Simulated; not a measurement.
# wB97M-V/STO-3G run of PF3 (phosphorus trifluoride)

Aim: the electronic atomisation energy of PF3 (phosphorus trifluoride) at wB97M-V/STO-3G, from 3 runs. 

The results are computed with an electronic-structure code.

50 further runs of the same task are left out: 10 that didn't finish, 40 set aside as unsound or not needed.

### Step 1. The structure to begin with

The species is PF3 (4 atoms), meant as a singlet with charge 0. SMILES: `FP(F)F`. The shape is that of a PBE0-D4/def2-TZVP optimisation.

Bond lengths: F1–P2 1.572 Å, P2–F3 1.572 Å, P2–F4 1.572 Å. Angles: F1–P2–F3 97.6°, F1–P2–F4 97.6°, F3–P2–F4 97.6°.

### Step 2. The energy at wB97M-V/STO-3G

File molecule.yaml:

```yaml
crystal:
  periodic: [false, false, false]
  atoms:
    - {symbol: F, position_ang: [0.834400, -0.663200, 0.874500]}
    - {symbol: P, position_ang: [-0.297500, 0.314600, 0.392300]}
    - {symbol: F, position_ang: [-1.061900, -0.696500, -0.536900]}
    - {symbol: F, position_ang: [0.525000, 1.045200, -0.730000]}
basis:
  gaussian:
    orbitals: STO-3G
hamiltonian:
  xc: {name: wB97M-V}
accuracy: high
```

Command:

```
$ dft run molecule.yaml --threads 1 --pin off --max-ram 2610MiB --events-out events.jsonl --progress --plain --runs-dir runs
```

Log:

```text
Warning: RAYON_NUM_THREADS=1 ignored (pool sized by the plan → 1); use --threads N
Functional definition: wB97M-V
  name "wB97M-V"
  parameter omega = 0.3/bohr
  parameter cx = 0.15
  parameter cx01 = 1.007
  parameter cx10 = 0.259
  parameter css00 = 0.443
  parameter css04 = -1.437
  parameter css10 = -4.535
  parameter css20 = -3.390
  parameter css43 = 4.278
  parameter cos00 = 1.000
  parameter cos10 = 1.358
  parameter cos20 = 2.924
  parameter cos21 = -8.812
  parameter cos60 = -1.390
  parameter cos61 = 9.142
  parameter b = 6.0
  parameter c = 0.01
  gx(w, u) = 1 - cx + cx01*u + cx10*w
  gss(w, u) = css00 + css04*u^4 + css10*w + css20*w^2 + css43*w^4*u^3
  gos(w, u) = cos00 + cos10*w + (cos20 + cos21*u)*w^2 + (cos60 + cos61*u)*w^6
  exchange = spin_sum(e_x_unif_sr(omega)*gx(b97_w, b97_u_x)) + cx*exact_x_sr(omega) + exact_x_lr(omega)
  correlation = spin_sum(e_c_pw_mod_same_spin*gss(b97_w, b97_u_same))
      + integral(e_c_pw_mod_opposite_spin*gos(b97_w_opposite, b97_u_opposite)) + vv10(b, c)
463 factors; integrals over basis functions are off by at most 2.4e-8 eV
148 factors; integrals over basis functions are off by at most 5.3e-10 eV
mean field evaluation 1: about -17213.4871 eV, gradient 2.7e1 eV
mean field evaluation 2: about -17216.1018 eV, gradient 1.2e1 eV
mean field evaluation 4: about -17216.5970 eV, gradient 7.4e-2 eV
mean field evaluation 8: about -17216.6067 eV, gradient 1.4e-3 eV
mean field evaluation 16: about -17216.6067 eV, gradient 2.3e-8 eV
mean field -17216.60673371 eV, -632.6986276286 hartree, gradient 2.3e-8 eV, S^2 0.000000; 0 other end points of the search recorded, 0 dependent functions left out
reference -17216.60673496 eV, -632.6986276745 hartree; 21, 21 occupied and 3, 3 virtual orbitals, 463 factors
Total energy: -17216.60673496 eV, -632.6986276745 hartree
```

Wall time 23 s (1 thread of Arm Neoverse V1, shared host); peak memory 0.28 GiB.

### Step 3. The F atom

File job.yaml:

```yaml
crystal:
  periodic: [false, false, false]
  atoms:
    - {symbol: F, position_ang: [0.000000, 0.000000, 0.000000]}
basis:
  gaussian: {orbitals: STO-3G}
magnetization: {spin_polarized: true, initial_magnetization: 1}
hamiltonian: {xc: {name: wB97M-V}}
accuracy: high
```

Run the same way, it converges to -98.28239 Eh (log not shown).

### Step 4. The P atom at the same level

File job.yaml:

```yaml
crystal:
  periodic: [false, false, false]
  atoms:
    - {symbol: P, position_ang: [0.000000, 0.000000, 0.000000]}
basis:
  gaussian: {orbitals: STO-3G}
hamiltonian: {xc: {name: wB97M-V}}
magnetization: {spin_polarized: true, initial_magnetization: 3}
accuracy: high
```

Run the same way, it converges to -337.38768 Eh (log not shown).

### Step 5. What came out

At wB97M-V/STO-3G:

```
                     quantity          value
       molecule: total energy  -632.69863 Eh
         F atom: total energy   -98.28239 Eh
                 F atom: ⟨S²⟩          0.750
         P atom: total energy  -337.38768 Eh
                 P atom: ⟨S²⟩          3.750
electronic atomisation energy      12.620 eV
```

**Reading.** Taking the molecule apart into free atoms costs 12.62 eV (1218 kJ/mol), before zero-point energy and without spin-orbit coupling. In a minimal basis such a difference can be off by several eV, whatever the method.
